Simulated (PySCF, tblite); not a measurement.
# C₃H₈Ge₂O₂S: geometry, infrared bands and NMR shifts

Wanted: the infrared bands and NMR shifts of C₃H₈Ge₂O₂S (`O=[C](O)[Ge@@H]1[CH2][CH2][GeH2][S]1`), by calculation.

Programs: tblite 0.8.0 and PySCF 2.14.0, with density-fitted response routines of our own. Each step states its level of theory. These are calculated values for one molecule in the gas phase, unless marked as measured. Atoms count from 0, in the outputs and in this text.

### 1 The starting structure

16 atoms, charge 0, multiplicity 1; geometry from: force field or distance geometry start.

Bonds of the start (Å): O0–C1 1.28, C1–O2 1.40, C1–Ge3 1.92, Ge3–C4 1.93, C4–C5 1.51, C5–Ge6 1.95, Ge6–S7 2.25, S7–Ge3 2.24, O2–H8 1.03, Ge3–H9 1.56, C4–H10 1.11, C4–H11 1.12, C5–H12 1.12, C5–H13 1.08, Ge6–H14 1.53, Ge6–H15 1.55.

### 2 Optimising the geometry with GFN2-xTB

What the job is given:

```
{"job": {"kind": "relax", "xc": "GFN2-xTB", "basis": "xTB"}, "charge": 0, "multiplicity": 1}
O      3.397500    -1.085900     1.018000
C      2.498000    -0.332800     0.515500
O      2.830200     0.708900    -0.354300
Ge     0.636300    -0.544100     0.913000
C     -0.437500    -0.915900    -0.647000
C     -1.844200    -0.414600    -0.394700
Ge    -1.715300     1.516100    -0.129100
S     -0.100700     1.503200     1.443100
H      3.819700     0.849100    -0.588200
H      0.392900    -1.567500     2.068800
H      0.012800    -0.503800    -1.577800
H     -0.511000    -2.025600    -0.753300
H     -2.177100    -0.839000     0.590100
H     -2.548600    -0.664500    -1.180200
H     -1.237500     2.219300    -1.398000
H     -3.023200     2.106000     0.462700
```

On the command line:

```sh
OMP_NUM_THREADS=1 python probes_run.py task.json out
```

This one command runs all jobs of the session in turn.

What it wrote:

```text
step      E/eV     max force
  0    -700.63321    5.733
  1    -700.95379    5.526
  2    -701.14782    1.145
  3    -701.18322    0.649
  4    -701.26234    1.025
  5    -701.28709    0.701
  6    -701.30833    0.257
  7    -701.31672    0.244
  8    -701.32473    0.269
  9    -701.32931    0.152
 10    -701.33423    0.167
 11    -701.33909    0.211
 12    -701.34431    0.211
 13    -701.34898    0.176
 14    -701.35288    0.145
 15    -701.35568    0.132
 16    -701.35767    0.121
 17    -701.35936    0.129
 18    -701.36124    0.142
 19    -701.36357    0.145
 20    -701.36615    0.142
 21    -701.36845    0.134
 22    -701.37025    0.120
 23    -701.37173    0.104
 24    -701.37307    0.089
 25    -701.37433    0.088
 26    -701.37545    0.087
 27    -701.37640    0.084
 28    -701.37728    0.073
 29    -701.37816    0.075
 30    -701.37910    0.095
 31    -701.38001    0.093
 32    -701.38082    0.076
 33    -701.38155    0.072
 34    -701.38228    0.070
 35    -701.38301    0.072
 36    -701.38373    0.075
 37    -701.38443    0.075
 38    -701.38513    0.077
 39    -701.38585    0.081
 40    -701.38659    0.078
 41    -701.38726    0.065
 42    -701.38779    0.063
 43    -701.38821    0.045
 44    -701.38857    0.046
 45    -701.38890    0.042
 46    -701.38917    0.044
 47    -701.38939    0.035
 48    -701.38960    0.037
 49    -701.38985    0.043
 50    -701.39019    0.070
 51    -701.39055    0.070
 52    -701.39083    0.040
 53    -701.39103    0.035
 54    -701.39120    0.033
 55    -701.39141    0.049
 56    -701.39164    0.046
 57    -701.39185    0.032
 58    -701.39205    0.032
 59    -701.39227    0.050
 60    -701.39252    0.058
 61    -701.39275    0.042
 62    -701.39293    0.039
 63    -701.39310    0.041
 64    -701.39335    0.065
 65    -701.39377    0.097
 66    -701.39433    0.101
 67    -701.39480    0.079
 68    -701.39504    0.030
 69    -701.39517    0.037
 70    -701.39528    0.025
 71    -701.39555    0.041
 72    -701.39577    0.047
 73    -701.39601    0.038
 74    -701.39613    0.038
 75    -701.39621    0.016
 76    -701.39628    0.025
 77    -701.39635    0.028
 78    -701.39645    0.033
 79    -701.39657    0.045
 80    -701.39673    0.047
 81    -701.39693    0.043
 82    -701.39717    0.039
 83    -701.39744    0.043
 84    -701.39766    0.038
 85    -701.39780    0.030
 86    -701.39792    0.043
 87    -701.39801    0.034
 88    -701.39819    0.039
 89    -701.39841    0.037
 90    -701.39862    0.028
 91    -701.39871    0.023
 92    -701.39879    0.036
 93    -701.39886    0.031
 94    -701.39897    0.030
 95    -701.39906    0.027
 96    -701.39913    0.023
 97    -701.39916    0.020
 98    -701.39918    0.012
 99    -701.39920    0.017
100    -701.39922    0.022
101    -701.39924    0.020
102    -701.39927    0.017
103    -701.39928    0.011
104    -701.39930    0.014
105    -701.39932    0.019
106    -701.39933    0.013
107    -701.39934    0.009
```

Hardware: 1 thread of Arm Neoverse N1, shared host.

Step by step: (not every step is listed)

```
step  energy from step 0 (eV)  largest force (eV/Å)
   0                   0.0000                5.7335
   1                  -0.3206                5.5261
   2                  -0.5146                1.1450
   3                  -0.5500                0.6493
   4                  -0.6291                1.0248
   5                  -0.6539                0.7010
   6                  -0.6751                0.2568
   7                  -0.6835                0.2443
   8                  -0.6915                0.2694
  17                  -0.7262                0.1295
  26                  -0.7422                0.0870
  35                  -0.7498                0.0721
  44                  -0.7554                0.0465
  53                  -0.7578                0.0354
  62                  -0.7597                0.0387
  71                  -0.7623                0.0414
  80                  -0.7635                0.0475
  89                  -0.7652                0.0372
  98                  -0.7660                0.0122
 102                  -0.7661                0.0174
 103                  -0.7661                0.0108
 104                  -0.7661                0.0145
 105                  -0.7661                0.0193
 106                  -0.7661                0.0127
 107                  -0.7661                0.0091
```

Distances of close pairs at the start and the end, largest changes first:

```
   bond  before (Å)  after (Å)  change (Å)
 C1–Ge3       1.915      2.004      +0.089
 Ge3–C4       1.930      2.011      +0.081
  O0–C1       1.276      1.196      -0.080
  C1–O2       1.397      1.327      -0.070
  O2–H8       1.026      0.975      -0.052
 C5–Ge6       1.953      1.994      +0.041
Ge6–H15       1.552      1.511      -0.041
 Ge3–H9       1.563      1.527      -0.036
```

The next job starts from the end point, and lists it.

### 3 Harmonic vibrations with GFN2-xTB

What the job is given:

```
{"job": {"kind": "ir", "xc": "GFN2-xTB", "basis": "xTB"}, "charge": 0, "multiplicity": 1}
O      3.504812    -0.736628     1.252602
C      2.627186    -0.305002     0.563593
O      2.818931     0.310556    -0.596340
Ge     0.667010    -0.409907     0.968884
C     -0.429633    -0.966929    -0.622673
C     -1.840068    -0.405876    -0.535549
Ge    -1.790240     1.507912     0.023847
S     -0.150690     1.596430     1.520379
H      3.765172     0.402351    -0.810500
H      0.520323    -1.330584     2.178201
H      0.076413    -0.576431    -1.509252
H     -0.438831    -2.055510    -0.699090
H     -2.418416    -0.954913     0.211142
H     -2.359779    -0.507170    -1.489526
H     -1.487012     2.447943    -1.127147
H     -3.072776     1.992700     0.660016
```

What it wrote:

```text
mode    cm-1     km/mol
  1      25.1      0.41
  2      32.0      3.11
  3      69.4      0.82
  4      90.8      3.74
  5     154.0      0.41
  6     163.6      0.27
  7     238.4      8.55
  8     300.8      8.65
  9     331.6      9.07
 10     361.7     77.29
 11     381.4      8.22
 12     414.8     57.69
 13     449.0     21.61
 14     515.6      6.52
 15     528.1     23.85
 16     555.3     21.25
 17     580.7      7.43
 18     623.3    249.94
 19     634.6    322.73
 20     642.4     71.21
 21     695.0    149.50
 22     731.7     75.99
 23     819.0     80.92
 24     823.9    242.97
 25    1033.9      3.49
 26    1044.0     28.39
 27    1095.1     18.07
 28    1109.7    201.87
 29    1195.4     58.18
 30    1226.5      5.39
 31    1247.5      0.10
 32    1440.3      1.55
 33    1455.9      1.58
 34    1770.4    273.41
 35    1833.0    547.05
 36    1861.3    305.11
 37    1937.8    480.63
 38    2940.6     14.29
 39    2948.3     46.77
 40    2957.3     22.99
 41    2964.2     25.49
 42    3350.9     12.43
```

The strongest bands and the atoms that carry them (share of the mass-weighted mode):

```
cm⁻¹  km/mol                        atoms
 623   249.9    H9 48 %, C1 13 %, O0 10 %
 635   322.7  H15 33 %, H14 27 %, H9 22 %
 824   243.0           H15 48 %, H14 43 %
1110   201.9    O2 45 %, C1 22 %, H8 19 %
1770   273.4    C1 48 %, O0 32 %, H9 18 %
1833   547.0             H9 80 %, C1 12 %
1861   305.1           H14 73 %, H15 26 %
1938   480.6           H15 73 %, H14 25 %
```

### 4 Shielding tensors: PBE0/pcSseg-1

Same as in step 3 but for these lines:

```diff
@@ -1,2 +1,2 @@
-{"job": {"kind": "ir", "xc": "GFN2-xTB", "basis": "xTB"}, "charge": 0, "multiplicity": 1}
+{"job": {"kind": "nmr", "xc": "PBE0", "basis": "pcSseg-1"}, "charge": 0, "multiplicity": 1}
 O      3.504812    -0.736628     1.252602
```

Level: GIAO PBE0/pcSseg-1 NMR shielding, non-relativistic, gas phase.

What it wrote:

```text
coarse grid: 66824 points
cycle   1  E = -4820.1481889959  dE = -2.334e-01  |g| = 1.523e+00  |ddm| = 3.979e+00
cycle   2  E = -4819.6858098483  dE =  4.624e-01  |g| = 2.146e+00  |ddm| = 2.089e+00
cycle   3  E = -4820.3550579257  dE = -6.692e-01  |g| = 5.282e-01  |ddm| = 1.574e+00
cycle   4  E = -4820.4028478322  dE = -4.779e-02  |g| = 1.437e-01  |ddm| = 3.566e-01
cycle   5  E = -4820.4059065334  dE = -3.059e-03  |g| = 4.078e-02  |ddm| = 1.020e-01
cycle   6  E = -4820.4062037766  dE = -2.972e-04  |g| = 1.015e-02  |ddm| = 3.061e-02
cycle   7  E = -4820.4062189419  dE = -1.517e-05  |g| = 2.177e-03  |ddm| = 8.252e-03
cycle   8  E = -4820.4062199423  dE = -1.000e-06  |g| = 5.368e-04  |ddm| = 2.625e-03
final grid: 136840 points
cycle   9  E = -4820.4061717686  dE = -1.318e-08  |g| = 8.104e-04  |ddm| = 2.878e-03
cycle  10  E = -4820.4061714486  dE =  3.200e-07  |g| = 1.537e-03  |ddm| = 1.854e-03
cycle  11  E = -4820.4061719067  dE = -4.581e-07  |g| = 1.985e-04  |ddm| = 1.066e-03
cycle  12  E = -4820.4061719150  dE = -8.384e-09  |g| = 2.773e-05  |ddm| = 1.940e-04
cycle  13  E = -4820.4061719152  dE = -1.182e-10  |g| = 5.061e-06  |ddm| = 2.346e-05
converged SCF energy = -4820.4061719152

GIAO shielding tensors (ppm)
atom      isotropic    diamagn.    paramagn.     s11        s22        s33       span
  0 O     -163.193     400.388    -563.581   -466.051   -245.216    221.689    687.740
  1 C        6.785     253.930    -247.146    -96.714     43.256     73.811    170.524
  2 O      110.590     392.338    -281.748    -53.039    148.987    235.823    288.863
  3 Ge    1312.499    2754.683   -1442.184   1140.281   1387.347   1409.869    269.588
  4 C      166.290     250.841     -84.551    145.382    174.314    179.174     33.792
  5 C      169.724     249.421     -79.697    149.478    173.887    185.807     36.328
  6 Ge    1345.552    2754.981   -1409.429   1127.954   1368.749   1539.954    411.999
  7 S      834.548    1057.727    -223.179    784.530    808.540    910.574    126.044
  8 H       25.183      28.217      -3.034     18.182     22.534     34.833     16.652
  9 H       26.145      28.489      -2.344     19.249     20.488     38.697     19.448
 10 H       30.233      31.636      -1.403     24.410     28.535     37.755     13.346
 11 H       29.707      30.191      -0.485     23.373     27.689     38.058     14.684
 12 H       30.567      29.852       0.715     24.941     27.904     38.855     13.914
 13 H       29.932      28.953       0.979     23.576     27.189     39.030     15.454
 14 H       26.560      28.439      -1.878     19.462     20.947     39.273     19.811
 15 H       26.458      28.043      -1.585     19.107     20.792     39.474     20.367
```

Run time: 2 min. Hardware: 1 thread of Arm Neoverse N1, shared host; peak memory 1 GiB.

The references, computed at this level on geometries of the same kind, shield at (ppm): ¹H TMS 31.72, ¹³C TMS 186.9, ¹⁷O H2O 336.1, ³³S CS2 504, ⁷³Ge GeMe4 1331. Their shielding less the atom's gives the shift. The references are single molecules in the gas phase, so shifts against H2O, NH3, PH3, H3PO4 or CFCl3 are not on the usual liquid scales and can be off by tens of ppm.

| atoms | environment | σ (ppm) | δ (ppm) |
| --- | --- | --- | --- |
| C1 | carbonyl carbon | 6.8 | 180.1 |
| C4 | sp3 CH2 bonded to Ge | 166.3 | 20.6 |
| C5 | sp3 CH2 bonded to Ge | 169.7 | 17.2 |
| H8 | hydrogen on an acid hydroxyl oxygen | 25.18 | 6.53 |
| H9 | hydrogen on a germanium bonded to 2 C, S, in a 5-membered ring | 26.15 | 5.57 |
| H15 | hydrogen on a germanium bonded to C, S, in a 5-membered ring | 26.46 | 5.26 |
| H14 | hydrogen on a germanium bonded to C, S, in a 5-membered ring | 26.56 | 5.16 |
| H11 | hydrogen on an sp3 CH2 bonded to Ge | 29.71 | 2.01 |
| H13 | hydrogen on an sp3 CH2 bonded to Ge | 29.93 | 1.79 |
| H10 | hydrogen on an sp3 CH2 bonded to Ge | 30.23 | 1.48 |
| H12 | hydrogen on an sp3 CH2 bonded to Ge | 30.57 | 1.15 |
| O0 | carbonyl oxygen | -163.2 | 499.3 |
| O2 | acid hydroxyl oxygen | 110.6 | 225.5 |
| Ge3 | germanium bonded to 2 C, S, H, in a 5-membered ring | 1312 | 18 |
| Ge6 | germanium bonded to C, S, 2 H, in a 5-membered ring | 1346 | -15 |
| S7 | sulfur bonded to 2 Ge, in a 5-membered ring | 835 | -331 |

The run also stored atomic charges by several schemes (e):

```csv
atoms,Mulliken,IAO,Hirshfeld,ESP fit
O0,-0.38,-0.43,-0.26,-0.51
C1,0.19,0.32,0.12,0.63
O2,-0.35,-0.47,-0.17,-0.64
Ge3,0.58,0.65,0.34,0.28
C4,-0.46,-0.48,-0.14,-0.21
C5,-0.45,-0.49,-0.15,-0.29
Ge6,0.33,0.57,0.32,0.33
S7,-0.36,-0.40,-0.20,-0.32
```

Mayer bond orders: O0–C1 1.92, C1–O2 1.11, C1–Ge3 0.73, Ge3–C4 0.94, C4–C5 1.01, C5–Ge6 0.94, Ge6–S7 1.00, S7–Ge3 1.02.

Ring of atoms Ge3, C4, C5, Ge6, S7: NICS(0) -6.8, NICS(1) -4.3, NICS(1)zz -1.5 ppm (means of both faces).

Orbitals, density, ELF and potential are computed afterwards from the orbital file.

Frontier orbitals at PBE0/pcSseg-1, with the share of their density that lies nearest to each atom:

```
orbital  energy (eV)                     lies on
   HOMO        -7.11             S7 69 %; O0 7 %
   LUMO        -0.92  C1 30 %; O0 18 %; Ge3 16 %
```

ELF in a plane through or near 5 of the atoms.

Ten even steps from '0' (0.00) to '9' (1.00):
```
0000000000000000000000000000
0000000000000000000000000000
0000000000000000000000000000
0000000000000000145300000000
0000000000000000799960000000
0000000010000000999981000000
0000034356300001999981000000
0000488788610000699950000000
0000599659710000133210000000
0000277888600110011100000000
0000001576106994025530000000
0000000231009997159992000000
0000000000006996169995000000
0000000000001443039993000000
0000000000001342001320000000
0000000000001342000000000000
0000000000000000000000000000
0000000000000000000000000000
0000000000000000000000000000
0000000000000000000000000000
```
The map spans 12.6 Å across and 9.6 Å up, centred on the molecule. Atoms in the plane (x, y in Å): O2 (-2.6, 0.6), H8 (-3.5, 0.8), H10 (0.0, -0.8), H13 (2.4, -1.1), H14 (2.0, 1.9).

log10 of the density (e/Å³) in the same plane.

Values, 10 rows by 14 columns:
```
-4.0 -4.0 -4.0 -4.0 -4.0 -4.0 -4.0 -4.0 -4.0 -4.0 -4.0 -4.0 -4.0 -4.0
-4.0 -4.0 -4.0 -4.0 -4.0 -4.0 -4.0 -3.5 -2.8 -2.6 -2.9 -3.8 -4.0 -4.0
-4.0 -4.0 -4.0 -3.3 -3.0 -3.4 -3.1 -2.5 -1.4 -1.0 -1.6 -2.8 -3.9 -4.0
-4.0 -4.0 -2.3 -1.2 -0.9 -1.5 -2.5 -2.0 -0.7  0.1 -1.0 -2.4 -3.4 -4.0
-4.0 -3.6 -1.5  0.2  1.0 -0.6 -2.0 -1.9 -1.2 -0.9 -1.5 -2.5 -3.5 -4.0
-4.0 -4.0 -2.3 -1.2 -0.4 -1.2 -1.0 -0.4 -1.0 -0.7 -1.3 -2.7 -4.0 -4.0
-4.0 -4.0 -3.7 -2.7 -2.3 -2.2 -0.8 -0.1 -0.8 -0.2 -0.8 -2.6 -4.0 -4.0
-4.0 -4.0 -4.0 -4.0 -3.9 -2.9 -1.7 -1.1 -1.7 -1.7 -2.0 -3.3 -4.0 -4.0
-4.0 -4.0 -4.0 -4.0 -4.0 -3.9 -2.7 -2.4 -2.9 -3.4 -3.7 -4.0 -4.0 -4.0
-4.0 -4.0 -4.0 -4.0 -4.0 -4.0 -4.0 -4.0 -4.0 -4.0 -4.0 -4.0 -4.0 -4.0
```
The map spans 12.6 Å across and 9.6 Å up, centred on the molecule. Atoms in the plane (x, y in Å): O2 (-2.6, 0.6), H8 (-3.5, 0.8), H10 (0.0, -0.8), H13 (2.4, -1.1), H14 (2.0, 1.9).

On the surface of density 0.002 e/bohr³ the electrostatic potential runs from -1.49 V near O0 to 2.26 V near H8.

### 5 Summary of results

| quantity | value |
| --- | --- |
| strongest single infrared mode (GFN2-xTB) | 1833 cm⁻¹, 547 km/mol |
| zero-point energy (GFN2-xTB) | 62.3 kcal/mol |
| ¹³C shifts against TMS (PBE0/pcSseg-1) | 180.1, 20.6, 17.2 ppm |
| ¹H shifts against TMS (PBE0/pcSseg-1) | 6.53, 5.57, 5.26, 5.16, 2.01, 1.79, 1.48, 1.15 ppm |
| ¹⁷O shifts against H2O (PBE0/pcSseg-1) | 499.3, 225.5 ppm |
| ⁷³Ge shifts against GeMe4 (PBE0/pcSseg-1) | 18, -15 ppm |
| ³³S shifts against CS2 (PBE0/pcSseg-1) | -331 ppm |
| surface potential, least and greatest | -1.49 V and 2.26 V |

What this shows: Over 107 steps the energy fell by 0.766 eV; of the close pairs, C1–Ge3 changed most, 1.915 to 2.004 Å. No mode is imaginary among the 42: a minimum at this level. The strongest single mode, at 1833 cm⁻¹, moves mainly H9. GFN2-xTB is a fitted tight-binding method: band positions and strengths are rough. Its intensities can rank the bands wrongly. At PBE0/pcSseg-1: The largest span, 688 ppm, is at O0, where the paramagnetic term is -564 ppm. At PBE0/pcSseg-1, counted by nearest atom on the grid, the HOMO lies on S7 69 %; O0 7 %, the LUMO on C1 30 %; O0 18 %. Spin-orbit coupling is left out, which matters for shieldings and couplings at and beside the heavy atoms.
